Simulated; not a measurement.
# ZnO: properties of a relaxed candidate, part 2 of 2

This session takes a relaxed cell of ZnO and sets out to get its elastic tensor and get the carriers' masses.

DFT PBE, scalar-relativistic, plane waves, PAW.

## (3) Seeking the band edges over the whole zone

input.yaml

```yaml
crystal:
  lattice:
    - [-3.1350434774, 3.1350434774, 3.1350434774]
    - [3.1350434774, -3.1350434774, 3.1350434774]
    - [3.1350434774, 3.1350434774, -3.1350434774]
  atoms:
    - { symbol: Zn, position: [0.3295250965, 0.3295250965, 0.3295250965] }
    - { symbol: Zn, position: [0.0, 0.0, 0.6704749035] }
    - { symbol: Zn, position: [0.0, 0.6704749035, 0.0] }
    - { symbol: Zn, position: [0.6704749035, 0.0, 0.0] }
    - { symbol: O, position: [0.676259275, 0.676259275, 0.676259275] }
    - { symbol: O, position: [0.0, 0.0, 0.323740725] }
    - { symbol: O, position: [0.0, 0.323740725, 0.0] }
    - { symbol: O, position: [0.323740725, 0.0, 0.0] }
basis:
  ecutwfc: 420
kpoints:
  mp_grid: { grid: [6, 6, 6] }
  band_path: { path: [VBM, CBM], npoints: 2 }
hamiltonian:
  xc: pbe
scf:
  occupations: { method: gaussian, width: 0.02 }
output:
  forces: false
  stress: false
  eigenvalues: true
checkpoint:
  read: start.run
  write: ck
  compress: false
  write_wavefunctions: false
  write_every: 100000
```

Command:

```sh
dft run input.yaml --threads 1 --pin off --max-ram 2560MiB --backend cpu --events-out ev --progress --plain --runs-dir out
```

The log of the run (excerpt; [...] marks lines left out):

```text
[...]
SCF converged after 3 iterations
Free energy (F): -15546.521022 eV
[...]
E sigma→0 (E₀):  -15546.521022 eV
Fermi energy:    4.710913 eV
[...]
--- Band table (eV; the first three rows and the last of 16) ---
[...]
```

Wall time 21 s (1 thread of Arm Neoverse V2, shared host); peak memory 0.33 GiB.

start.run is the saved state of the run that this one goes on from.

## (4) Eigenvalues a small step from each edge

input.yaml: that of step 3 with these lines changed.

```diff
@@ -18,3 +18,2 @@
   mp_grid: { grid: [6, 6, 6] }
-  band_path: { path: [VBM, CBM], npoints: 2 }
 hamiltonian:
@@ -27,2 +26,35 @@
   eigenvalues: true
+  eigenstates:
+    kpoints:
+      - [0.0, 0.0, 0.0]
+      - [-0.009979153, 0.009979153, 0.009979153]
+      - [0.009979153, -0.009979153, -0.009979153]
+      - [0.009979153, -0.009979153, 0.009979153]
+      - [-0.009979153, 0.009979153, -0.009979153]
+      - [0.009979153, 0.009979153, -0.009979153]
+      - [-0.009979153, -0.009979153, 0.009979153]
+      - [0.0, 0.0, 0.014112654]
+      - [0.0, 0.0, -0.014112654]
+      - [0.0, 0.014112654, 0.0]
+      - [0.0, -0.014112654, 0.0]
+      - [0.014112654, 0.0, 0.0]
+      - [-0.014112654, 0.0, 0.0]
+      - [0.005761467, 0.005761467, 0.005761467]
+      - [-0.005761467, -0.005761467, -0.005761467]
+      - [0.0, 0.0, 0.0]
+      - [-0.009979153, 0.009979153, 0.009979153]
+      - [0.009979153, -0.009979153, -0.009979153]
+      - [0.009979153, -0.009979153, 0.009979153]
+      - [-0.009979153, 0.009979153, -0.009979153]
+      - [0.009979153, 0.009979153, -0.009979153]
+      - [-0.009979153, -0.009979153, 0.009979153]
+      - [0.0, 0.0, 0.014112654]
+      - [0.0, 0.0, -0.014112654]
+      - [0.0, 0.014112654, 0.0]
+      - [0.0, -0.014112654, 0.0]
+      - [0.014112654, 0.0, 0.0]
+      - [-0.014112654, 0.0, 0.0]
+      - [0.005761467, 0.005761467, 0.005761467]
+      - [-0.005761467, -0.005761467, -0.005761467]
+    e_range: [-2.837208, 2.837208]
 checkpoint:
```

Command:

```sh
dft run input.yaml --threads 1 --pin off --max-ram 2560MiB --backend cpu --events-out ev --progress --plain --runs-dir out
```

The log of the run:

```text
Warning: checkpoint.read: basis.xc_grid differs: saved 2, current 1 (points along each axis for each point of the dense box; where the key is left out runs that use forces, runs that use the stress, dielectric runs by a finite field, finite-displacement phonons, runs of phonons.displacement_patterns under a GGA or a meta-GGA, phonons by method: dfpt, dielectric runs by the response, runs on support functions, runs on PAW files under a meta-GGA or a hybrid on one, runs at kind: all_electron or under a hybrid on a GGA, runs under a text's formulas of a gradient, and runs on PAW files that evaluate rPW86 or Becke's exchange or LYP's correlation can take a finer level, which can go by the root key accuracy; a number is taken as typed: the saved number, typed, holds this deck to the state's level, where the deck is accepted there); the SCF iterates at this deck's level from the saved density; a trajectory continued from that state goes on on another energy surface; basis.xc_grid: 2, typed and accepted, keeps it on the saved one
Warning: RAYON_NUM_THREADS=1 ignored (pool sized by the plan → 1); use --threads N
[... 9 set-up lines as earlier in the session ...]
Crystal: 8 atoms, lattice volume = 123.251 Å³
Basis set: ecut = 420 eV, 2347 PW (Γ)
Bands: 44, of which v1, the nominal top of the filled ones, is band 36 counted from 1 (35 counted from 0)
[... 2 set-up lines as earlier in the session ...]
k-points: 16 of 216 (time reversal used)
[... 5 set-up lines as earlier in the session ...]
Initial density: read from a saved state, or passed on in memory by an earlier SCF of this step, an earlier step, the calling program or the single point that the run made first
[... 2 set-up lines as earlier in the session ...]
iter 1 solved again at ethr=1.61e-7 eV; its pass at ethr=3.10e-3 eV (dr2=1.16e-4 eV) is discarded
SCF iter   1: F=—  HF=-15546.521014 eV  |F-HF|=—  |Δ(HF+E_count)|=         —  Δρ=4.39e-6  dr2=2.90e-8  ethr=1.61e-7  ⟨swp⟩=3.0  Hψ=4613  notcnv=0
eigensolver tolerance schedule: the retry pair's looser diagonalisation over-reported the residual by 3998.92 of it (diagonalisation noise at 0.26 of the residual, at the tolerance the schedule requests for it); recorded, not acted on — ethr = c·dr2/N_el stays at c = 1.0e-1
preconditioner: auto → Resta (q_TF=auto, 2.494 Å⁻¹)  ε∞=6.7  [insulator: Δε(μ)=1.337 eV  Ē_g=11.929 eV  σ=0.020 eV  W_gap=1.00  n_scr=42 (ndim 8)  ℏωp=28.4 eV  f_vac=0.234  D(μ)=0.00/eV (n_scr^D=0)  ε∞_Penn≈6.7]
SCF iter   2: F=—  HF=-15546.521022 eV  |F-HF|=—  |Δ(HF+E_count)|=   8.28e-6  Δρ=2.76e-6  dr2=1.28e-8  ethr=4.02e-11  ⟨swp⟩=5.6  Hψ=2408  notcnv=0
SCF iter   3: F=-15546.521022 eV  HF=-15546.521022 eV  |F-HF|=1.29e-8  |Δ(HF+E_count)|=   1.71e-8  Δρ=1.65e-6  dr2=7.13e-9  ethr=1.77e-11  ⟨swp⟩=1.0  Hψ=1985  notcnv=0
SCF 1 converged in 3 iterations: F = -15546.521022 eV  dr2 = 7.13e-9
NSCF: frozen V_eff on 30 k-points
SCF converged after 3 iterations
Free energy (F): -15546.521022 eV
Harris-Foulkes:  -15546.521022 eV  (|F-HF|=1.29e-8)
Internal energy: -15546.521022 eV  (E = F + TS)
E sigma→0 (E₀):  -15546.521022 eV
Fermi energy:    4.710913 eV
--- Per-component energies (eV) ---
  E_band       = -71.162885
  E_kinetic    = 1219.479360
  E_local      = -10024.677886  (includes V_loc(G=0)·N_el)
  E_nonlocal   = 2668.665418
  E_hartree    = 4199.636960
  E_xc         = -838.166137
  E_vxc        = -577.123020  (∫ρ·V_xc dr)
  E_paw        = -7959.550518  (= ΣΔE_a)
  E_vpaw       = -1756.782454  (= ΣTr[D̂ρ^β])
  E_aug_tail   = 0.008090  (compensation charges beyond the density's cutoff)
  E_ewald      = -4811.916310
  E_smearing   = -0.000000  (= −TS)
  E_closure    = -0.000000  (closes the sum)
  Σ components = -15546.521022   (vs F -15546.521022, Δ=0.00e0)
--- Band table (eV; the first three rows and the last of 16) ---
  k-point 0: bands = ["-13.4292", "-12.5455", "-12.5455", "-12.5455", "-1.5165", "-1.5165", "-1.5165", "-1.2604", "-1.2604", "-0.7028", "-0.7028", "-0.7028", "-0.5335", "-0.5335", "-0.5335", "-0.4643", "-0.3777", "-0.3646", "-0.3646", "-0.0826", "-0.0826", "-0.0826", "0.1464", "0.1464", "0.1464", "0.6966", "0.6966", "0.6966", "2.3906", "2.3906", "2.3906", "3.3461", "3.3461", "4.0421", "4.0421", "4.0421", "5.3794", "11.9452", "11.9452", "11.9452", "12.1795", "12.1795", "12.7734", "12.7734"]
  k-point 1: bands = ["-13.3831", "-12.5770", "-12.5659", "-12.5464", "-1.7185", "-1.5696", "-1.4732", "-1.2249", "-1.2080", "-0.8160", "-0.7668", "-0.7555", "-0.5818", "-0.5806", "-0.5570", "-0.5570", "-0.3449", "-0.3411", "-0.3358", "-0.0891", "-0.0816", "-0.0742", "0.1545", "0.1891", "0.5110", "0.7470", "0.8384", "0.8708", "2.2863", "2.3752", "2.5753", "3.2662", "3.4233", "3.5502", "3.9408", "3.9986", "6.0227", "11.0925", "11.3517", "11.5871", "12.0069", "12.0412", "12.8122", "12.9698"]
  k-point 2: bands = ["-13.2722", "-12.6635", "-12.6016", "-12.5480", "-2.0231", "-1.6590", "-1.3639", "-1.1502", "-1.1016", "-0.9786", "-0.8831", "-0.8380", "-0.6881", "-0.6684", "-0.6186", "-0.5881", "-0.3101", "-0.3021", "-0.2544", "-0.0785", "-0.0624", "-0.0569", "0.0929", "0.2043", "0.6136", "0.9121", "1.2798", "1.5827", "2.1787", "2.3555", "2.7544", "2.9402", "3.1296", "3.4979", "3.7288", "3.8585", "7.1346", "9.7646", "10.6523", "11.0789", "11.8398", "11.9748", "12.5175", "12.7948"]
  k-point 15: bands = ["-12.9520", "-12.7185", "-12.7185", "-12.7185", "-2.8784", "-1.2302", "-1.2302", "-1.2302", "-0.9134", "-0.9134", "-0.9134", "-0.6180", "-0.6180", "-0.6180", "-0.5153", "-0.5153", "-0.2495", "-0.2495", "-0.0382", "-0.0382", "-0.0382", "0.0799", "0.0799", "0.0799", "0.7514", "0.7514", "1.5176", "1.5496", "1.5496", "1.5496", "2.7663", "2.7663", "2.7663", "4.0045", "4.0045", "4.0045", "9.3782", "9.3782", "9.3782", "10.6409", "10.6409", "11.3182", "13.4232", "13.4232"]
```

Wall time 18 s (1 thread of Arm Neoverse V2, shared host); peak memory 0.34 GiB.

The search puts the valence top at k = (0.000, 0.000, 0.000) and the conduction bottom at (0.000, 0.000, 0.000), 1.34 eV apart.

Effective masses from the curvature, by central differences over 0.02 1/Å, in electron masses along Cartesian directions (n/a: flat, of the wrong sign, or not an extremum):

```
 carrier  band     x     y     z  [110]  [101]  [011]  [111]
    hole    36  1.84  1.84  1.84   3.72   3.72   3.72   2.89
    hole    35  1.84  1.84  1.84   1.85   1.85   1.85   2.89
    hole    34  0.29  0.29  0.29   0.26   0.26   0.26   0.26
electron    37  0.24  0.24  0.24   0.24   0.24   0.24   0.24
```

## (5) Summary of results

The summary covers parts 1 to 2.

| quantity | value |
| --- | --- |
| gap over the zone | 1.34 eV, direct |
| valence top, conduction bottom (fractional k) | (0.000, 0.000, 0.000), (0.000, 0.000, 0.000) |
| hole masses | 0.26 to 3.72 m0 along the directions sampled |
| electron masses | 0.24 to 0.24 m0 along the directions sampled |

The curvatures give 0.24 m0 for electrons and 0.26 to 3.72 m0 for holes. These cover the sampled directions only.
